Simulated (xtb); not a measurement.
**C5H12Mg (MgMe(nBu)) at GFN1-xTB**

What is the vertical singlet–triplet gap of C5H12Mg (MgMe(nBu)) at GFN1-xTB? 

Program for the calculation: xtb 6.7.1.

9 further runs of the same task are left out: 9 set aside as unsound or not needed.

### 1 Starting point

The species is C5H12Mg (18 atoms), meant as a singlet with charge 0. SMILES: `CCC[CH2][Mg][CH3]`. The shape comes from GFN1-xTB, which is rough for such elements, and wasn't checked as a minimum. This is one conformer, not always the lowest.

Some bond lengths: Mg1–C2 2.112 Å, Mg1–C6 2.134 Å, C6–C7 1.531 Å, C7–C8 1.539 Å, C8–C9 1.528 Å, C2–H3 1.091 Å, C2–H4 1.092 Å, C2–H5 1.090 Å, C6–H10 1.096 Å, C6–H11 1.095 Å, C7–H12 1.099 Å, C7–H13 1.100 Å, C8–H14 1.095 Å, C8–H15 1.095 Å, C9–H16 1.090 Å, C9–H17 1.090 Å. Some angles: C2–Mg1–C6 163.8°, Mg1–C6–C7 107.4°, C6–C7–C8 112.4°, C7–C8–C9 112.7°, Mg1–C2–H3 110.4°, Mg1–C2–H4 109.0°, Mg1–C2–H5 112.4°, Mg1–C6–H10 110.8°, Mg1–C6–H11 111.9°, C7–C6–H10 109.3°.

### 2 Energy and forces at GFN1-xTB

.CHRG reads:

```
0
```

.UHF reads:

```
0
```

coord reads:

```
$coord angs
    -0.8410700     0.6430300     2.0448600  Mg
    -0.5613000     0.2997100     4.1100400  C
     0.4823200     0.4614600     4.3848800  H
    -0.8199200    -0.7368500     4.3371100  H
    -1.1813700     0.9497500     4.7274800  H
    -0.7972100     0.4843900    -0.0827900  C
     0.2618200    -0.5604900    -0.4430500  C
     0.3186000    -0.8408000    -1.9554000  C
     0.8725200     0.3394100    -2.7522000  C
    -1.7709100     0.1625700    -0.4699900  H
    -0.5557800     1.4401500    -0.5585000  H
     1.2552700    -0.2296000    -0.1080800  H
     0.0393400    -1.5102400     0.0649700  H
     0.9521200    -1.7176600    -2.1264200  H
    -0.6883200    -1.0809600    -2.3119900  H
     0.9552800     0.0727800    -3.8059500  H
     0.2162900     1.2057400    -2.6682100  H
     1.8623200     0.6176200    -2.3867600  H
$end
```

On the command line:

```sh
$ xtb --gfn 1 --grad -P 1 -- coord > out.txt
```

Output:

```text
* xtb version 6.7.1
[...]
          :  # basis functions                  48          :
[...]
          :  # electrons                        34          :
[...]
          :  Hamiltonian                  GFN1-xTB          :
[...]
          :  net charge                          0          :
          :  unpaired electrons                  0          :
[...]
   *** convergence criteria satisfied after 11 iterations ***
[...]
         ::                     SUMMARY                     ::
         :::::::::::::::::::::::::::::::::::::::::::::::::::::
         :: total energy             -17.699357578731 Eh    ::
         :: gradient norm              0.000739288746 Eh/a0 ::
         :: HOMO-LUMO gap              3.127122631073 eV    ::
         ::.................................................::
         :: SCC energy               -17.930552492344 Eh    ::
         :: -> electrostatic           0.010642025831 Eh    ::
         :: repulsion energy           0.237118947072 Eh    ::
         :: dispersion energy         -0.005924033460 Eh    ::
         :: halogen bond corr.         0.000000000000 Eh    ::
         :: add. restraining           0.000000000000 Eh    ::
         :: total charge              -0.000000000000 e     ::
         :::::::::::::::::::::::::::::::::::::::::::::::::::::
[...]
        17        2.0000           -0.3703921             -10.0789 (HOMO)
        18                         -0.2554724              -6.9518 (LUMO)
[...]
     #   Z sym  total        # sym  WBO       # sym  WBO       # sym  WBO
 ---------------------------------------------------------------------------
     1  12 Mg   1.759 --     2 C    0.754     6 C    0.695
     2   6 C    3.895 --     5 H    0.959     3 H    0.951     4 H    0.949
                             1 Mg   0.754     6 C    0.267
     3   1 H    0.999 --     2 C    0.951
     4   1 H    0.999 --     2 C    0.949
     5   1 H    0.998 --     2 C    0.959
     6   6 C    3.912 --     7 C    1.011    11 H    0.952    10 H    0.951
                             1 Mg   0.695     2 C    0.267
     7   6 C    3.996 --     6 C    1.011     8 C    0.991    12 H    0.963
                            13 H    0.959
     8   6 C    3.990 --     9 C    1.018     7 C    0.991    14 H    0.979
                            15 H    0.979
     9   6 C    3.997 --     8 C    1.018    18 H    0.987    16 H    0.987
[...]
          | TOTAL ENERGY              -17.699357578731 Eh   |
          | GRADIENT NORM               0.000739288746 Eh/α |
          | HOMO-LUMO GAP               3.127122631073 eV   |
           -------------------------------------------------
[...]
```

Standard error:

```text
normal termination of xtb
```

It took 0.047 s on 1 thread of Intel Xeon Platinum 8488C (Sapphire Rapids), shared host.

### 3 The triplet

.CHRG is that of step 2.

.UHF reads:

```
2
```

in.coord reads:

```
$coord angs
    -0.8410700     0.6430300     2.0448600  Mg
    -0.5613000     0.2997100     4.1100400  C
     0.4823200     0.4614600     4.3848800  H
    -0.8199200    -0.7368500     4.3371100  H
    -1.1813700     0.9497500     4.7274800  H
    -0.7972100     0.4843900    -0.0827900  C
     0.2618200    -0.5604900    -0.4430500  C
     0.3186000    -0.8408000    -1.9554000  C
     0.8725200     0.3394100    -2.7522000  C
    -1.7709100     0.1625700    -0.4699900  H
    -0.5557800     1.4401500    -0.5585000  H
     1.2552700    -0.2296000    -0.1080800  H
     0.0393400    -1.5102400     0.0649700  H
     0.9521200    -1.7176600    -2.1264200  H
    -0.6883200    -1.0809600    -2.3119900  H
     0.9552800     0.0727800    -3.8059500  H
     0.2162900     1.2057400    -2.6682100  H
     1.8623200     0.6176200    -2.3867600  H
$end
```

On the command line:

```sh
$ xtb in.coord --gfn 1 --json --grad -P 1 > in.out
```

Output:

```text
* xtb version 6.7.1
[...]
          :  # basis functions                  48          :
[...]
          :  # electrons                        34          :
[...]
          :  Hamiltonian                  GFN1-xTB          :
[...]
          :  net charge                          0          :
          :  unpaired electrons                  2          :
[...]
   *** convergence criteria satisfied after 11 iterations ***
[...]
         ::                     SUMMARY                     ::
         :::::::::::::::::::::::::::::::::::::::::::::::::::::
         :: total energy             -17.578403682851 Eh    ::
         :: gradient norm              0.103590095487 Eh/a0 ::
         :: HOMO-LUMO gap              2.718438413187 eV    ::
         ::.................................................::
         :: SCC energy               -17.809598596464 Eh    ::
         :: -> electrostatic           0.003880649206 Eh    ::
         :: repulsion energy           0.237118947072 Eh    ::
         :: dispersion energy         -0.005924033460 Eh    ::
         :: halogen bond corr.         0.000000000000 Eh    ::
         :: add. restraining           0.000000000000 Eh    ::
         :: total charge              -0.000000000000 e     ::
         :::::::::::::::::::::::::::::::::::::::::::::::::::::
[...]
        18        1.0000           -0.2445612              -6.6549 (HOMO)
        19                         -0.1446605              -3.9364 (LUMO)
[...]
     #   Z sym  total        # sym  WBO       # sym  WBO       # sym  WBO
 ---------------------------------------------------------------------------
     1  12 Mg   1.138 --     2 C    0.484     6 C    0.367
     2   6 C    3.476 --     5 H    0.960     3 H    0.957     4 H    0.956
                             1 Mg   0.484     6 C    0.102
     3   1 H    1.005 --     2 C    0.957
     4   1 H    1.004 --     2 C    0.956
     5   1 H    1.009 --     2 C    0.960
     6   6 C    3.489 --     7 C    1.040    10 H    0.953    11 H    0.952
                             1 Mg   0.367     2 C    0.102
     7   6 C    3.995 --     6 C    1.040     8 C    0.966    12 H    0.965
                            13 H    0.960
     8   6 C    3.981 --     9 C    1.019    15 H    0.979    14 H    0.977
                             7 C    0.966
     9   6 C    3.996 --     8 C    1.019    18 H    0.987    16 H    0.985
[...]
          | TOTAL ENERGY              -17.578403682851 Eh   |
          | GRADIENT NORM               0.103590095487 Eh/α |
          | HOMO-LUMO GAP               2.718438413187 eV   |
           -------------------------------------------------
[...]
```

Standard error:

```text
normal termination of xtb
```

Wall time 0.055 s (1 thread of Intel Xeon Platinum 8488C (Sapphire Rapids), shared host).

### 4 Outcome

At GFN1-xTB:

```
                                        quantity          value
                           singlet: total energy   -17.69936 Eh
                          singlet: dipole moment         0.27 D
                            singlet: HOMO energy      -10.08 eV
                            singlet: LUMO energy       -6.95 eV
                          singlet: HOMO–LUMO gap        3.13 eV
                      singlet: dispersion energy  -15.55 kJ/mol
               singlet: largest force on an atom     0.019 eV/Å
                           triplet: total energy   -17.57840 Eh
                          triplet: dipole moment         1.51 D
            triplet: HOMO energy (partly filled)       -6.65 eV
                            triplet: LUMO energy       -3.94 eV
                      triplet: dispersion energy  -15.55 kJ/mol
               triplet: largest force on an atom     3.781 eV/Å
vertical energy of the triplet above the singlet       3.291 eV
```

In words: The method runs without spin polarisation, so open shells lack the exchange term that lowers high spin: such gaps come out too high and can have the wrong sign. At this shape the triplet lies 3.29 eV (76 kcal/mol) above the singlet. Mulliken charges (singlet) run from -0.29 on C2 to +0.33 on Mg1.
